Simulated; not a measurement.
**Ti3SiO8: the cell at several levels of theory**

How does the equilibrium cell of Ti3SiO8 (tetragonal host) depend on the functional? It is relaxed with PBE, r2SCAN and PBEsol. This is a trial cell built on a prototype, not taken from a measured structure, and it needn't be the compound's ground state.

The runs shown are made with an electronic-structure code. PAW datasets, plane waves, zero pressure. No spin polarisation and no zero-point or thermal motion; the cell was built from a prototype and may be hypothetical.

### Step 1. The cell

Space group Pmm2 (No. 25), orthorhombic; a = 3.333 Å, b = 6.665 Å, c = 4.837 Å in the conventional setting, 8.95 Å³ an atom. Near Si stand 4 O at 1.92 Å; near Ti stand 4 O at 1.92 Å; near O stand 2 Ti at 1.92 Å; near O stand 2 Si at 1.92 Å.

Coordinates:

```cif
data_structure
_symmetry_space_group_name_H-M 'Pmm2'
_symmetry_Int_Tables_number 25
_cell_length_a 3.3326
_cell_length_b 6.6652
_cell_length_c 4.8368
_cell_angle_alpha 90.000
_cell_angle_beta 90.000
_cell_angle_gamma 90.000
_cell_volume 107.44
loop_
_atom_site_label
_atom_site_type_symbol
_atom_site_symmetry_multiplicity
_atom_site_Wyckoff_symbol
_atom_site_fract_x
_atom_site_fract_y
_atom_site_fract_z
_atom_site_occupancy
Si1 Si 1 a 0.00000 0.00000 0.00000 1
Ti1 Ti 2 h 0.50000 0.25000 0.50000 1
O1 O 1 c 0.50000 0.00000 0.69823 1
O2 O 1 c 0.50000 0.00000 0.19823 1
O3 O 2 g 0.00000 0.25000 0.30177 1
O4 O 2 g 0.00000 0.25000 0.80177 1
Ti2 Ti 1 b 0.00000 0.50000 0.00000 1
O5 O 1 d 0.50000 0.50000 0.69823 1
O6 O 1 d 0.50000 0.50000 0.19823 1
```

### Step 2. PBE: cell and atoms

Contents of input.yaml:

```yaml
crystal:
  lattice:
    - [3.33261049, 0.0, 0.0]
    - [0.0, 6.66522097, 0.0]
    - [0.0, 0.0, 4.83683194]
  atoms:
    - { symbol: Si, position: [0.0, 0.0, 0.0] }
    - { symbol: Ti, position: [0.5, 0.25, 0.5] }
    - { symbol: O, position: [0.5, 0.0, 0.69822509] }
    - { symbol: O, position: [0.5, 0.0, 0.19822509] }
    - { symbol: O, position: [0.0, 0.25, 0.30177491] }
    - { symbol: O, position: [0.0, 0.25, 0.80177491] }
    - { symbol: Ti, position: [0.0, 0.5, 0.0] }
    - { symbol: Ti, position: [0.5, 0.75, 0.5] }
    - { symbol: O, position: [0.5, 0.5, 0.69822509] }
    - { symbol: O, position: [0.5, 0.5, 0.19822509] }
    - { symbol: O, position: [0.0, 0.75, 0.30177491] }
    - { symbol: O, position: [0.0, 0.75, 0.80177491] }
kpoints:
  mp_grid: { grid: [8, 4, 6] }
hamiltonian:
  xc: pbe
scf:
  occupations: { method: fermi_dirac, width: 0.02 }
relax:
  f_tol: 0.005
  cell: {}
```

What it wrote:

```text
Engine: dft, x86_64-unknown-linux-gnu
Pseudopotentials: kind: paw
Pseudopotential: Si, paw, valence charge 4, recommended cutoff 420 eV (normal), Si.paw
Pseudopotential: Ti, paw, valence charge 12, recommended cutoff 420 eV (normal), Ti.paw
Pseudopotential: O, paw, valence charge 6, recommended cutoff 420 eV (normal), O.paw
Functional definition: PBE
  parameter kappa = 0.804
  parameter beta = 0.06672455060314922
  exchange = pbe_x(kappa = kappa, mu = beta*pi^2/3)
  correlation = pbe_c(beta = beta)
Crystal: 12 atoms, lattice volume = 107.439 Å³
Basis set: ecut = 420 eV, 2101 PW (Γ), exchange–correlation on 48×90×72 points (8 copies of the dense FFT grid, shifted against one another)
Bands: 56, of which v1, the nominal top of the filled ones, is band 44 counted from 1 (43 counted from 0)
Symmetry: 4 space group operations
Space group: Pmm2 (ITA 25), of the structure as read, at distance tolerance 4.8e-5 Å
k-points: 60 of 192 (time reversal used)
Non-local potential: Si, projectors of the file, l = 0: 2, l = 1: 2, l = 2: 2
Non-local potential: Ti, projectors of the file, l = 0: 3, l = 1: 2, l = 2: 3, l = 3: 1
Non-local potential: O, projectors of the file, l = 0: 2, l = 1: 2, l = 2: 1
PAW form: soft (Blöchl's): semilocal exchange-correlation on the pseudo side does not see the compensation charge
PAW one-centre angular grid: Si, 110 points (default); XC on 64 Gauss nodes
PAW one-centre angular grid: Ti, 590 points (default); XC on 64 Gauss nodes
PAW one-centre angular grid: O, 110 points (default); XC on 64 Gauss nodes
Initial density: superposition of atomic densities (neutral atoms: chi_scale 0, normalization atom), corrected by the library's trained network
Initial wavefunctions: pseudopotential atomic-orbital guess
Functional: x = pbe(κ = 0.804, μ = 0.2195149727645171), c = pbe(β = 0.06672455060314922)
SCF iter   1: F=—  HF=-12685.082421 eV  |F-HF|=—  |Δ(HF+E_count)|=         —  Δρ=6.85e-3  dr2=4.61e-2  ethr=1.77e-3  ⟨swp⟩=6.0  Hψ=12943  notcnv=0
preconditioner: auto → Resta (q_TF=auto, 2.639 Å⁻¹)  ε∞=8.4  [insulator: Δε(μ)=2.162 eV  Ē_g=10.555 eV  σ=0.020 eV  W_gap=1.00  n_scr=34 (ndim 8)  ℏωp=28.7 eV  f_vac=0.010  D(μ)=0.00/eV (n_scr^D=0)  ε∞_Penn≈8.4]
SCF iter   2: F=—  HF=-12685.078035 eV  |F-HF|=—  |Δ(HF+E_count)|=   4.39e-3  Δρ=3.75e-3  dr2=7.81e-3  ethr=5.23e-5  ⟨swp⟩=2.6  Hψ=5706  notcnv=0  defer=360
SCF iter   3: F=—  HF=-12685.078370 eV  |F-HF|=—  |Δ(HF+E_count)|=   3.36e-4  Δρ=1.87e-3  dr2=2.08e-3  ethr=8.88e-6  ⟨swp⟩=2.0  Hψ=4732  notcnv=0  defer=360
SCF iter   4: F=—  HF=-12685.079196 eV  |F-HF|=—  |Δ(HF+E_count)|=   8.26e-4  Δρ=9.98e-4  dr2=1.05e-3  ethr=2.37e-6  ⟨swp⟩=2.0  Hψ=4712  notcnv=0  defer=360
SCF iter   5: F=—  HF=-12685.079420 eV  |F-HF|=—  |Δ(HF+E_count)|=   2.24e-4  Δρ=2.12e-4  dr2=7.21e-5  ethr=1.20e-6  ⟨swp⟩=2.0  Hψ=4315  notcnv=0  defer=360
SCF iter   6: F=—  HF=-12685.078507 eV  |F-HF|=—  |Δ(HF+E_count)|=   9.12e-4  Δρ=1.02e-4  dr2=1.52e-5  ethr=8.19e-8  ⟨swp⟩=2.0  Hψ=4429  notcnv=0  defer=360
SCF iter   7: F=—  HF=-12685.078508 eV  |F-HF|=—  |Δ(HF+E_count)|=   8.42e-7  Δρ=4.39e-5  dr2=2.52e-6  ethr=1.73e-8  ⟨swp⟩=2.0  Hψ=4439  notcnv=0  defer=360
SCF iter   8: F=—  HF=-12685.078509 eV  |F-HF|=—  |Δ(HF+E_count)|=   6.14e-7  Δρ=2.43e-5  dr2=6.27e-7  ethr=2.86e-9  ⟨swp⟩=2.0  Hψ=4694  notcnv=0  defer=360
SCF iter   9: F=-12685.078509 eV  HF=-12685.078509 eV  |F-HF|=1.72e-8  |Δ(HF+E_count)|=   1.93e-7  Δρ=9.82e-6  dr2=9.89e-8  ethr=1.14e-10  ⟨swp⟩=3.0  Hψ=12719  notcnv=0
SCF 1 converged in 9 iterations: F = -12685.078509 eV  dr2 = 9.89e-8
relax step   1: F+E_penalty+E_count = -12685.07850890 eV  Δ(F+E_penalty+E_count) = +0.000e0 eV  max|allowed force component| = 2.653e0 eV/Å  Δτ_max = 0.0000 Å  P = +7.430 GPa  Ω = 107.439 Å³  (9 SCF iters, dr2 threshold 1.00e-7 eV, accepted)
[... from here on, the SCF cycles and remarks between the steps are left out, and one step in 2 is shown ...]
relax step   2: F+E_penalty+E_count = -12685.84837927 eV  Δ(F+E_penalty+E_count) = -7.699e-1 eV  max|allowed force component| = 1.500e0 eV/Å  Δτ_max = 0.0959 Å  P = -0.269 GPa  Ω = 110.644 Å³  energy of the carried Pulay correction = -1.699e-2 eV  (9 SCF iters, dr2 threshold 1.20e-6 eV, accepted)
relax step   4: F+E_penalty+E_count = -12687.10116245 eV  Δ(F+E_penalty+E_count) = -3.176e-1 eV  max|allowed force component| = 7.102e-1 eV/Å  Δτ_max = 0.1913 Å  P = +0.279 GPa  Ω = 116.468 Å³  energy of the carried Pulay correction = -4.663e-2 eV  (7 SCF iters, dr2 threshold 1.20e-6 eV, accepted)
relax step   6: F+E_penalty+E_count = -12687.16990040 eV  Δ(F+E_penalty+E_count) = -2.729e-2 eV  max|allowed force component| = 3.340e-1 eV/Å  Δτ_max = 0.0384 Å  P = +0.665 GPa  Ω = 116.555 Å³  energy of the carried Pulay correction = -4.706e-2 eV  (6 SCF iters, dr2 threshold 1.20e-6 eV, accepted)
relax step   8: F+E_penalty+E_count = -12687.30923544 eV  Δ(F+E_penalty+E_count) = -1.202e-1 eV  max|allowed force component| = 1.240e0 eV/Å  Δτ_max = 0.1919 Å  P = +3.535 GPa  Ω = 115.841 Å³  energy of the carried Pulay correction = -4.351e-2 eV  (9 SCF iters, dr2 threshold 1.20e-6 eV, accepted)
relax step  10: F+E_penalty+E_count = -12687.56247822 eV  Δ(F+E_penalty+E_count) = -1.537e-1 eV  max|allowed force component| = 1.064e0 eV/Å  Δτ_max = 0.0750 Å  P = +1.488 GPa  Ω = 118.782 Å³  energy of the carried Pulay correction = -5.798e-2 eV  (9 SCF iters, dr2 threshold 1.20e-6 eV, accepted)
relax step  12: F+E_penalty+E_count = -12687.59917911 eV  Δ(F+E_penalty+E_count) = -3.670e-2 eV  max|allowed force component| = 1.426e-1 eV/Å  Δτ_max = 0.0358 Å  P = -0.124 GPa  Ω = 119.846 Å³  energy of the carried Pulay correction = -6.312e-2 eV  (15 SCF iters, accepted)
relax step  14: F+E_penalty+E_count = -12687.60028814 eV  Δ(F+E_penalty+E_count) = +2.013e-4 eV  max|allowed force component| = 8.661e-3 eV/Å  Δτ_max = 0.0033 Å  P = -0.075 GPa  Ω = 119.912 Å³  energy of the carried Pulay correction = -6.344e-2 eV  (6 SCF iters, dr2 threshold 2.18e-7 eV, accepted)
relax step  16: F+E_penalty+E_count = -12687.60048652 eV  Δ(F+E_penalty+E_count) = +1.841e-4 eV  max|allowed force component| = 2.110e-2 eV/Å  Δτ_max = 0.0021 Å  P = -0.071 GPa  Ω = 119.860 Å³  energy of the carried Pulay correction = -6.319e-2 eV  (7 SCF iters, dr2 threshold 2.25e-8 eV, rejected (line search))
relax step  18: F+E_penalty+E_count = -12688.00308561 eV  Δ(F+E_penalty+E_count) = -4.025e-1 eV  max|allowed force component| = 2.758e-2 eV/Å  Δτ_max = 0.0000 Å  P = +4.248 GPa  Ω = 119.863 Å³  stress off target by 7.39e0 GPa  SCF on the basis re-selected at this cell (its energy is not comparable with the rows above)  (12 SCF iters)
relax step  20: F+E_penalty+E_count = -12688.19977727 eV  Δ(F+E_penalty+E_count) = -9.685e-2 eV  max|allowed force component| = 1.249e-1 eV/Å  Δτ_max = 0.0545 Å  P = +1.172 GPa  Ω = 126.415 Å³  energy of the carried Pulay correction = -4.139e-2 eV  (8 SCF iters, dr2 threshold 1.20e-6 eV, accepted)
relax step  22: F+E_penalty+E_count = -12688.20677325 eV  Δ(F+E_penalty+E_count) = -3.618e-3 eV  max|allowed force component| = 1.053e-1 eV/Å  Δτ_max = 0.0164 Å  P = +0.013 GPa  Ω = 131.254 Å³  energy of the carried Pulay correction = -8.489e-2 eV  (7 SCF iters, dr2 threshold 1.20e-6 eV, accepted)
relax step  24: F+E_penalty+E_count = -12688.20865230 eV  Δ(F+E_penalty+E_count) = -8.482e-5 eV  max|allowed force component| = 1.996e-2 eV/Å  Δτ_max = 0.0020 Å  P = +0.018 GPa  Ω = 131.231 Å³  energy of the carried Pulay correction = -8.459e-2 eV  (5 SCF iters, dr2 threshold 2.15e-7 eV, accepted)
relax step  26: F+E_penalty+E_count = -12688.20844844 eV  Δ(F+E_penalty+E_count) = -3.322e-5 eV  max|allowed force component| = 1.398e-3 eV/Å  Δτ_max = 0.0005 Å  P = +0.000 GPa  Ω = 131.253 Å³  energy of the carried Pulay correction = -8.482e-2 eV  (6 SCF iters, dr2 threshold 4.56e-9 eV, accepted)
relax step  28: F+E_penalty+E_count = -12688.37471826 eV  Δ(F+E_penalty+E_count) = -1.643e-2 eV  max|allowed force component| = 1.490e-1 eV/Å  Δτ_max = 0.0706 Å  P = +0.284 GPa  Ω = 136.450 Å³  energy of the carried Pulay correction = -2.779e-2 eV  (9 SCF iters, dr2 threshold 1.20e-6 eV, accepted)
relax step  30: F+E_penalty+E_count = -12688.37362767 eV  Δ(F+E_penalty+E_count) = -2.787e-4 eV  max|allowed force component| = 1.543e-2 eV/Å  Δτ_max = 0.0018 Å  P = -0.013 GPa  Ω = 137.670 Å³  energy of the carried Pulay correction = -3.574e-2 eV  (6 SCF iters, dr2 threshold 1.09e-7 eV, accepted)
relax step  32: F+E_penalty+E_count = -12688.37375377 eV  Δ(F+E_penalty+E_count) = +1.022e-4 eV  max|allowed force component| = 6.975e-4 eV/Å  Δτ_max = 0.0003 Å  P = -0.003 GPa  Ω = 137.654 Å³  energy of the carried Pulay correction = -3.563e-2 eV  (6 SCF iters, dr2 threshold 3.21e-9 eV, accepted)
relax step  34: F+E_penalty+E_count = -12688.42529480 eV  Δ(F+E_penalty+E_count) = +1.555e-4 eV  max|allowed force component| = 1.528e-1 eV/Å  Δτ_max = 0.0181 Å  P = +0.400 GPa  Ω = 138.899 Å³  energy of the carried Pulay correction = -5.665e-3 eV  (8 SCF iters, dr2 threshold 1.20e-6 eV, accepted)
relax step  36: F+E_penalty+E_count = -12688.41723771 eV  Δ(F+E_penalty+E_count) = +3.351e-3 eV  max|allowed force component| = 6.180e-2 eV/Å  Δτ_max = 0.0084 Å  P = -0.094 GPa  Ω = 141.437 Å³  energy of the carried Pulay correction = -1.854e-2 eV  (8 SCF iters, dr2 threshold 2.03e-7 eV, rejected (line search))
relax step  38: F+E_penalty+E_count = -12688.41762278 eV  Δ(F+E_penalty+E_count) = +1.631e-3 eV  max|allowed force component| = 1.427e-2 eV/Å  Δτ_max = 0.0038 Å  P = +0.009 GPa  Ω = 141.512 Å³  energy of the carried Pulay correction = -1.894e-2 eV  (8 SCF iters, dr2 threshold 1.19e-8 eV, accepted)
relax step  40: F+E_penalty+E_count = -12688.44072122 eV  Δ(F+E_penalty+E_count) = -2.320e-2 eV  max|allowed force component| = 2.293e-3 eV/Å  Δτ_max = 0.0000 Å  P = +0.081 GPa  Ω = 141.532 Å³  stress off target by 3.55e-1 GPa  SCF on the basis re-selected at this cell (its energy is not comparable with the rows above)  (8 SCF iters)
relax step  42: F+E_penalty+E_count = -12688.43295098 eV  Δ(F+E_penalty+E_count) = +2.898e-3 eV  max|allowed force component| = 3.223e-2 eV/Å  Δτ_max = 0.0048 Å  P = -0.121 GPa  Ω = 143.779 Å³  energy of the carried Pulay correction = -1.025e-2 eV  (8 SCF iters, dr2 threshold 1.39e-7 eV, accepted)
relax step  44: F+E_penalty+E_count = -12688.44456298 eV  Δ(F+E_penalty+E_count) = -1.140e-2 eV  max|allowed force component| = 3.457e-3 eV/Å  Δτ_max = 0.0000 Å  P = +0.028 GPa  Ω = 143.767 Å³  stress off target by 1.59e-1 GPa  SCF on the basis re-selected at this cell (its energy is not comparable with the rows above)  (9 SCF iters)
relax step  46: F+E_penalty+E_count = -12688.43980643 eV  Δ(F+E_penalty+E_count) = +8.206e-4 eV  max|allowed force component| = 1.235e-1 eV/Å  Δτ_max = 0.0031 Å  P = -0.154 GPa  Ω = 144.863 Å³  energy of the carried Pulay correction = -4.773e-3 eV  (9 SCF iters, dr2 threshold 1.29e-8 eV, rejected (line search))
relax step  48: F+E_penalty+E_count = -12688.43978714 eV  Δ(F+E_penalty+E_count) = +5.904e-4 eV  max|allowed force component| = 1.037e-3 eV/Å  Δτ_max = 0.0015 Å  P = +0.002 GPa  Ω = 145.016 Å³  energy of the carried Pulay correction = -5.458e-3 eV  (10 SCF iters, accepted)
relax step  50: F+E_penalty+E_count = -12688.44295932 eV  Δ(F+E_penalty+E_count) = +2.522e-3 eV  max|allowed force component| = 1.850e-3 eV/Å  Δτ_max = 0.0069 Å  P = +0.004 GPa  Ω = 145.649 Å³  energy of the carried Pulay correction = -2.705e-3 eV  (9 SCF iters, dr2 threshold 1.57e-8 eV, accepted)
relax step  52: F+E_penalty+E_count = -12688.44425255 eV  Δ(F+E_penalty+E_count) = +1.580e-3 eV  max|allowed force component| = 1.588e-3 eV/Å  Δτ_max = 0.0042 Å  P = +0.006 GPa  Ω = 146.039 Å³  energy of the carried Pulay correction = -1.643e-3 eV  (9 SCF iters, dr2 threshold 7.41e-9 eV, accepted)
relax step  53: F+E_penalty+E_count = -12688.44600176 eV  Δ(F+E_penalty+E_count) = -1.749e-3 eV  max|allowed force component| = 1.683e-3 eV/Å  Δτ_max = 0.0000 Å  P = +0.010 GPa  Ω = 146.039 Å³  stress off target by 3.12e-2 GPa  SCF on the basis re-selected at this cell (its energy is not comparable with the rows above)  (6 SCF iters)
[... 1 line left out ...]
SCF converged after 6 iterations
Free energy (F): -12688.446002 eV
Harris-Foulkes:  -12688.446002 eV  (|F-HF|=1.46e-10)
Internal energy: -12688.446002 eV  (E = F + TS)
E sigma→0 (E₀):  -12688.446002 eV
Fermi energy:    6.869125 eV
--- Per-component energies (eV) ---
  E_band       = -825.871086
  E_kinetic    = 2270.752040
  E_local      = -8165.880160  (includes V_loc(G=0)·N_el)
  E_nonlocal   = 414.975835
  E_hartree    = 3308.922258
  E_xc         = -942.545310
  E_vxc        = -1172.206197  (∫ρ·V_xc dr)
  E_paw        = -4914.196331  (= ΣΔE_a)
  E_vpaw       = -791.377558  (= ΣTr[D̂ρ^β])
  E_aug_tail   = 0.020036  (compensation charges beyond the density's cutoff)
  E_ewald      = -4660.494369
  E_smearing   = -0.000000  (= −TS)
  E_closure    = 0.000000  (closes the sum)
  Σ components = -12688.446002   (vs F -12688.446002, Δ=0.00e0)
--- Forces (eV/Å), atoms counted from 1 ---
  atom   1  Si     0.00000000    -0.00000000     0.00168335
  atom   2  Ti    -0.00000000     0.00085468    -0.00075360
  atom   3  O     -0.00000000     0.00000000     0.00063818
  atom   4  O      0.00000000     0.00000000    -0.00073218
  atom   5  O     -0.00000000    -0.00063644     0.00009295
  atom   6  O      0.00000000     0.00053066    -0.00066037
  atom   7  Ti     0.00000000    -0.00000000    -0.00058406
  atom   8  Ti    -0.00000000    -0.00085468    -0.00075360
  atom   9  O     -0.00000000    -0.00000000     0.00126040
  atom  10  O     -0.00000000     0.00000000     0.00037561
  atom  11  O      0.00000000     0.00063644     0.00009295
  atom  12  O     -0.00000000    -0.00053066    -0.00066037
  max |Σ_I F_I| component: 7.35e-7 eV/Å
--- Stress (GPa, compression-positive) ---
       -0.006628      -0.000000      -0.000000
       -0.000000       0.006074      -0.000000
       -0.000000      -0.000000       0.031221
  P = ⅓ Tr σ = 0.0102 GPa (0.102 kbar)
--- Band table (eV; the first three rows and the last of 60) ---
[... 4 lines left out ...]
--- Relaxed structure (45 steps of the walk, 41 accepted, 8 SCFs on fresh bases) ---
  F+E_penalty+E_count = -12688.44600176 eV   max|allowed force component| = 1.683e-3 eV/Å   (the final SCF, on the basis selected at the relaxed cell)
  cell:  # Å, volume = 146.0385 Å³
    - [3.6746079318010985, 0.0, 0.0]
    - [0.0, 5.892324871837542, 0.0]
    - [0.0, 0.0, 6.744810902004028]
  atoms:
    - { symbol: Si, position: [-4.1235879996324104e-35, -2.4467617429648095e-19, 0.10212375680908684] }
    - { symbol: Ti, position: [0.49999999999999994, 0.2473340120396191, 0.4119698360106723] }
    - { symbol: O, position: [0.49999999999999994, -2.4467617429648095e-19, 0.5709997170454549] }
    - { symbol: O, position: [0.49999999999999994, -2.4467617429648095e-19, 0.1671507320274397] }
    - { symbol: O, position: [-2.597559447943628e-34, 0.22514552429694806, 0.31405581196507965] }
    - { symbol: O, position: [5.511160311917478e-34, 0.22801035615495338, 0.945521652324056] }
    - { symbol: Ti, position: [-4.1235879996324104e-35, 0.5, 0.0718408245886229] }
    - { symbol: Ti, position: [0.49999999999999994, 0.7526659879603806, 0.4119698360106723] }
    - { symbol: O, position: [0.49999999999999994, 0.5, 0.5682276117717593] }
    - { symbol: O, position: [0.49999999999999994, 0.5, 0.1765627571580208] }
    - { symbol: O, position: [-1.2792152553604193e-34, 0.7748544757030521, 0.31405581196507965] }
    - { symbol: O, position: [8.15687845182762e-35, 0.7719896438450465, 0.945521652324056] }
```

Wall time 3.9 min (1 × NVIDIA H100 80GB HBM3 with 2 threads of AMD EPYC 7R13 (Zen 3), shared host); peak host memory 1.1 GiB.

Ionic steps: (the first and last twelve)

| step | energy change (meV/atom) | largest force (eV/Å) | pressure (GPa) | volume (Å³/atom) |
| --- | --- | --- | --- | --- |
| 1 | 0.0 | 2.6535 | 7.43 | 8.953 |
| 2 | -64.2 | 1.4999 | -0.27 | 9.220 |
| 3 | -142.1 | 1.7058 | 0.98 | 9.439 |
| 4 | -168.6 | 0.7102 | 0.28 | 9.706 |
| 5 | -172.0 | 0.4263 | -0.22 | 9.793 |
| 6 | -174.3 | 0.3340 | 0.67 | 9.713 |
| 7 | -175.9 | 0.2423 | 0.44 | 9.711 |
| 8 | -185.9 | 1.2396 | 3.54 | 9.653 |
| 9 | -194.2 | 1.0332 | 0.88 | 9.778 |
| 10 | -207.0 | 1.0644 | 1.49 | 9.898 |
| 11* | -189.1 | 1.8356 | 1.76 | 10.055 |
| 12 | -210.1 | 0.1426 | -0.12 | 9.987 |
| 42 | -279.5 | 0.0322 | -0.12 | 11.982 |
| 43 | -279.6 | 0.0031 | -0.01 | 11.981 |
| 44 | -280.5 | 0.0035 | 0.03 | 11.981 |
| 45 | -280.2 | 0.0092 | 0.05 | 12.069 |
| 46* | -280.1 | 0.1235 | -0.15 | 12.072 |
| 47 | -280.2 | 0.0048 | 0.00 | 12.074 |
| 48 | -280.1 | 0.0010 | 0.00 | 12.085 |
| 49 | -280.6 | 0.0010 | 0.02 | 12.085 |
| 50 | -280.4 | 0.0019 | 0.00 | 12.137 |
| 51 | -280.6 | 0.0019 | 0.01 | 12.137 |
| 52 | -280.5 | 0.0016 | 0.01 | 12.170 |
| 53 | -280.6 | 0.0017 | 0.01 | 12.170 |

A star marks a trial step that the optimiser took back.

Steps 44, 49, 51, 53 solve the same cell on a plane-wave basis chosen anew, so the energy can jump there without a move.

The table lists every geometry solved, with passes on a fresh basis, whose energies don't compare exactly with the rows above.

Edges and angles are those of the input's own cell, so that the axes keep their names.

|  | before | after | change |
| --- | --- | --- | --- |
| a (Å) | 3.333 | 3.675 | +10.26 % |
| b (Å) | 6.665 | 5.892 | -11.60 % |
| c (Å) | 4.837 | 6.745 | +39.45 % |
| α (°) | 90.000 | 90.000 | +0.00 % |
| β (°) | 90.000 | 90.000 | +0.00 % |
| γ (°) | 90.000 | 90.000 | +0.00 % |
| volume (Å³/atom) | 8.953 | 12.170 | +35.93 % |
| shortest distance (Å) | 1.922 | 1.709 | -11.10 % |
| space group | Pmm2 | Pmm2 | same |

(Continued in part 2 of 3.)
